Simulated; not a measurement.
# GaH5N2: molecular dynamics, part 2 of 2

Purpose: to follow the molecule's vibrations and see whether its bonds hold. The start is relaxed first. Runs: 150 steps of 1 fs at constant energy (fourth-order Milne integrator), with velocities drawn for 700 K; 150 steps of 0.5 fs under a Nosé-Hoover thermostat at 300 K.

RHF/def2-TZVP.

## (7) Run 2

150 steps of 0.5 fs under a Nosé-Hoover thermostat at 300 K, from the relaxed start.

input.yaml reads:

```yaml
crystal:
  periodic: [false, false, false]
  atoms:
    - { symbol: Ga, position_ang: [0.015595, 0.108971, 0.014177] }
    - { symbol: "N", position_ang: [0.03609, -0.131738, 1.819743] }
    - { symbol: H, position_ang: [-0.779872, -0.124078, 2.385318] }
    - { symbol: H, position_ang: [0.850384, -0.302759, 2.361932] }
    - { symbol: "N", position_ang: [1.602689, 0.041341, -0.877196] }
    - { symbol: H, position_ang: [2.487477, -0.116733, -0.454429] }
    - { symbol: H, position_ang: [1.687963, 0.159194, -1.859462] }
    - { symbol: H, position_ang: [-1.327826, 0.365802, -0.750082] }
basis:
  gaussian: { orbitals: def2-TZVP }
hamiltonian:
  xc: hf
md:
  timestep: 0.5
  n_steps: 150
  ensemble: nvt_nose_hoover
  temperature: 300.0
  initial_velocities: maxwell_boltzmann
  seed: 290002
  nose_hoover: { tau: 100.0, chain_length: 3 }
```

Run with:

```console
$ dft run input.yaml --threads 2 --pin off --max-ram 3072MiB --backend cpu --events-out ev --progress --plain --runs-dir out
```

The log of the run, cut to the lines that bear on the results:

```text
Warning: RAYON_NUM_THREADS=2 ignored (pool sized by the plan → 2); use --threads N
[...]
Functional definition: HF
[...]
1066 factors; their error is unknown
[...]
mean field -55379.07608340 eV, -2035.1435087790 hartree, gradient 1.3e-5 eV, S^2 0.000000; 0 other end points of the search recorded, 0 dependent functions left out
[...]
reference -55379.07608340 eV, -2035.1435087790 hartree; 25, 25 occupied and 115, 115 virtual orbitals, 1066 factors
md step     0: t =     0.00 fs  T =   300.0 K  F+E_penalty+E_count = -55379.07608340 eV  E_kin = 0.232668 eV  conserved = -55378.84341540 eV  (32 SCF iters)
[...]
md step    18: t =     9.00 fs  T =   169.3 K  F+E_penalty+E_count = -55378.97423484 eV  E_kin = 0.131335 eV  conserved = -55378.84314506 eV  (31 SCF iters)
[...]
md step    36: t =    18.00 fs  T =   119.8 K  F+E_penalty+E_count = -55378.93469962 eV  E_kin = 0.092935 eV  conserved = -55378.84279259 eV  (31 SCF iters)
[...]
md step    54: t =    27.00 fs  T =   138.2 K  F+E_penalty+E_count = -55378.94646590 eV  E_kin = 0.107215 eV  conserved = -55378.84237947 eV  (31 SCF iters)
[...]
md step    72: t =    36.00 fs  T =   102.1 K  F+E_penalty+E_count = -55378.91519475 eV  E_kin = 0.079167 eV  conserved = -55378.84205122 eV  (31 SCF iters)
md step    73: t =    36.50 fs  T =    97.2 K  F+E_penalty+E_count = -55378.91115347 eV  E_kin = 0.075396 eV  conserved = -55378.84193139 eV  (32 SCF iters)
md step    74: t =    37.00 fs  T =   103.7 K  F+E_penalty+E_count = -55378.91617098 eV  E_kin = 0.080448 eV  conserved = -55378.84205251 eV  (32 SCF iters)
```

## (8) The output, continued: dynamics from the start

The log, continued, cut to the lines that bear on the results:

```text
md step    75: t =    37.50 fs  T =   119.3 K  F+E_penalty+E_count = -55378.92839996 eV  E_kin = 0.092560 eV  conserved = -55378.84234432 eV  (31 SCF iters)
[...]
md step    94: t =    47.00 fs  T =   189.5 K  F+E_penalty+E_count = -55378.97793807 eV  E_kin = 0.146935 eV  conserved = -55378.84288478 eV  (31 SCF iters)
[...]
md step   113: t =    56.50 fs  T =   215.8 K  F+E_penalty+E_count = -55378.99054866 eV  E_kin = 0.167368 eV  conserved = -55378.84281910 eV  (31 SCF iters)
[...]
md step   132: t =    66.00 fs  T =   152.0 K  F+E_penalty+E_count = -55378.93099494 eV  E_kin = 0.117914 eV  conserved = -55378.84213878 eV  (31 SCF iters)
[...]
md step   149: t =    74.50 fs  T =    84.7 K  F+E_penalty+E_count = -55378.87296322 eV  E_kin = 0.065726 eV  conserved = -55378.84206155 eV  (32 SCF iters)
[...]
md step   150: t =    75.00 fs  T =    82.6 K  F+E_penalty+E_count = -55378.87087982 eV  E_kin = 0.064082 eV  conserved = -55378.84188000 eV  (55 SCF iters)
Total energy: -55378.87087982 eV, -2035.1359676865 hartree
Atom 0 at     0.020074     0.099435     0.021354 Å, force    -0.310591     0.677107    -0.673397 eV/Å
Atom 1 at     0.006734    -0.114929     1.805379 Å, force    -0.770794     0.307988     0.910971 eV/Å
Atom 2 at    -0.628788     0.165226     2.540035 Å, force     0.338540    -0.235506    -0.942434 eV/Å
Atom 3 at     0.776275    -0.579237     2.188175 Å, force     0.788860    -0.368047     0.611120 eV/Å
Atom 4 at     1.599732     0.050821    -0.882620 Å, force    -0.694286    -0.434020    -1.512714 eV/Å
Atom 5 at     2.492368     0.227342    -0.543106 Å, force     1.073123     0.057028     0.666271 eV/Å
Atom 6 at     1.642723    -0.043218    -1.891401 Å, force    -0.204766     0.150462     0.920480 eV/Å
Atom 7 at    -1.225269     0.505580    -0.831885 Å, force    -0.220086    -0.155012     0.019704 eV/Å
Dipole moment:     0.140661    -0.053368     0.119246 e Å
```

Wall time 2.7 min (2 threads of Arm Neoverse V2, shared host); peak memory 0.29 GiB.

## (9) The trajectory

The trajectory, every 8 steps (energies from step 0):

```csv
time (fs),T (K),potential energy change (meV/atom),conserved energy change (meV/atom)
0.0,300,0.0,0.00
4.0,247,5.2,0.04
8.0,180,11.7,0.04
12.0,103,19.2,0.11
16.0,89,20.7,0.13
20.0,102,19.5,0.16
24.0,118,18.2,0.19
28.0,115,18.5,0.18
32.0,102,20.0,0.19
36.0,102,20.1,0.17
40.0,145,16.1,0.12
44.0,167,14.2,0.12
48.0,191,12.2,0.07
52.0,201,11.6,0.07
56.0,218,10.4,0.06
60.0,239,8.9,0.04
64.0,199,13.3,0.08
68.0,156,17.9,0.07
72.0,105,23.2,0.11
75.0,83,25.7,0.19
```

time (fs), T (K) and a bar:
```
      0.0        300 ##############################
      3.5        238 ######################
      6.5        157 ##########
     10.0        117 #####
     13.0        120 #####
     16.5        113 ####
     19.5         91 #
     23.0        126 ######
     26.0        169 ############
     29.5        146 #########
     32.5         98 ##
     36.0        102 ###
     39.0        160 ###########
     42.5        182 ##############
     45.5        149 #########
     49.0        170 ############
     52.0        201 ################
     55.5        211 ##################
     58.5        204 #################
     62.0        185 ##############
     65.0        186 ##############
     68.5        156 ##########
     71.5         96 ##
     75.0         83
```

## (10) Positions and forces

Extended XYZ, with forces in eV/Å:

```xyz
8
time_fs=9.5 T=145 dE=0.1214
Ga    0.015    0.107    0.016    0.875    0.037    0.371
N     0.023   -0.124    1.851    0.632    0.120   -0.567
H    -0.795   -0.324    2.361   -0.321   -0.008    0.320
H     0.841   -0.130    2.439   -0.561   -0.077   -0.520
N     1.612    0.033   -0.900    0.447   -0.228    0.733
H     2.552   -0.187   -0.594   -0.950    0.213   -0.163
H     1.601    0.316   -1.846    0.155    0.041   -0.390
H    -1.176    0.470   -0.926   -0.277   -0.098    0.217
8
time_fs=19.0 T=92 dE=0.1639
Ga    0.023    0.105    0.021    0.244    0.168   -0.119
N    -0.006   -0.116    1.844    1.407    0.296   -0.077
H    -0.763   -0.450    2.370   -0.551   -0.098    0.311
H     0.827   -0.024    2.422   -0.875   -0.229   -0.679
N     1.600    0.030   -0.919    1.106   -0.477    0.915
H     2.542   -0.255   -0.634   -1.397    0.425   -0.224
H     1.617    0.415   -1.827    0.065    0.086   -0.469
H    -1.199    0.490   -0.910    0.001   -0.171    0.342
8
time_fs=28.0 T=115 dE=0.1483
Ga    0.035    0.105    0.026   -0.456    0.111   -0.426
N    -0.031   -0.108    1.819    1.936    0.264    0.675
H    -0.769   -0.476    2.350   -0.547   -0.116    0.278
H     0.820   -0.029    2.373   -0.995   -0.262   -0.460
N     1.577    0.032   -0.932    1.281   -0.630    1.150
H     2.471   -0.293   -0.551   -1.199    0.578   -0.648
H     1.671    0.433   -1.827    0.133    0.062   -0.380
H    -1.306    0.405   -0.711   -0.152   -0.008   -0.189
8
time_fs=37.5 T=119 dE=0.1477
Ga    0.040    0.107    0.025   -1.280    0.062   -0.431
N    -0.028   -0.104    1.814    1.364   -0.151    1.102
H    -0.853   -0.406    2.271   -0.145    0.054    0.106
H     0.778   -0.170    2.429   -0.843   -0.013   -0.550
N     1.561    0.035   -0.933    1.774   -0.405    0.526
H     2.440   -0.257   -0.499   -1.063    0.431   -0.549
H     1.737    0.383   -1.846   -0.208   -0.015   -0.035
H    -1.426    0.281   -0.578    0.400    0.036   -0.169
8
time_fs=47.0 T=189 dE=0.0981
Ga    0.034    0.109    0.020    0.098   -0.326    0.366
N     0.000   -0.108    1.842   -0.255   -0.150    0.139
H    -0.926   -0.239    2.205    0.437    0.040    0.150
H     0.694   -0.373    2.515   -0.264    0.174   -0.472
N     1.578    0.036   -0.931    0.605    0.049   -0.020
H     2.462   -0.159   -0.487   -0.511    0.243   -0.518
H     1.670    0.308   -1.893    0.069   -0.220    0.575
H    -1.373    0.206   -0.630   -0.178    0.190   -0.219
8
time_fs=56.0 T=218 dE=0.0835
Ga    0.026    0.107    0.018    0.285   -0.333    0.326
N     0.011   -0.112    1.857   -0.821    0.128   -0.235
H    -0.892   -0.060    2.302    0.600   -0.088   -0.149
H     0.675   -0.530    2.472    0.032    0.153   -0.311
N     1.598    0.040   -0.920    0.282    0.181   -0.738
H     2.535    0.004   -0.570   -0.446   -0.007    0.065
H     1.621    0.187   -1.921   -0.107   -0.130    0.838
H    -1.324    0.263   -0.792    0.173    0.098    0.203
8
time_fs=65.5 T=169 dE=0.1310
Ga    0.022    0.102    0.020    0.213    0.243   -0.070
N     0.003   -0.110    1.840   -0.855    0.355   -0.014
H    -0.756    0.082    2.483    0.682   -0.263   -0.745
H     0.733   -0.609    2.273    0.366   -0.147    0.438
N     1.611    0.047   -0.907   -1.153   -0.147   -0.934
H     2.525    0.160   -0.565    0.530   -0.045    0.107
H     1.556    0.048   -1.922    0.340    0.073    1.079
H    -1.231    0.413   -0.872   -0.122   -0.069    0.138
8
time_fs=75.0 T=83 dE=0.2052
Ga    0.020    0.099    0.021   -0.311    0.677   -0.673
N     0.007   -0.115    1.805   -0.771    0.308    0.911
H    -0.629    0.165    2.540    0.339   -0.235   -0.942
H     0.776   -0.579    2.188    0.789   -0.368    0.611
N     1.600    0.051   -0.883   -0.694   -0.434   -1.513
H     2.492    0.227   -0.543    1.073    0.057    0.666
H     1.643   -0.043   -1.891   -0.205    0.150    0.920
H    -1.225    0.506   -0.832   -0.220   -0.155    0.020
```

On run 2: Against a set 300 K the second half averages 166 K with a spread of 38 K; 16 meV/atom has gone into potential energy, and a thermostat that acts over some 100 fs has not made it up in 75 fs. The conserved energy strays from its start by at most 0.21 meV/atom, 1.4 % of the mean kinetic energy, so a step of 0.5 fs is short enough over this time. The bonds all hold.

## (11) Summary of results

This closing draws on all 2 parts.

| quantity | value |
| --- | --- |
| relaxation of the start | 11 moves, 1.127 eV lower |
| run 1: length | 150 steps of 1 fs |
| run 1: temperature, first and last step | 700 and 243 K |
| run 1: temperature, second half | mean 353 K, from 170 to 574 K |
| run 1: potential energy, second half | +34 meV/atom from this run's first step |
| run 1: largest change of the total energy | 0.62 meV/atom |
| run 1: bonds formed or broken | 0 |
| run 2: length | 150 steps of 0.5 fs |
| run 2: temperature, first and last step | 300 and 83 K |
| run 2: temperature, second half | mean 166 K, from 83 to 239 K |
| run 2: potential energy, second half | +16 meV/atom from this run's first step |
| run 2: largest change of the conserved energy | 0.21 meV/atom |
| run 2: bonds formed or broken | 0 |

Mean temperatures of the second halves: 353 K, 166 K. No bond formed or broke in any run. 75 fs on 8 atoms is far too short and small for converged averages. The nuclei move classically, without zero-point motion, which matters most for hydrogen.
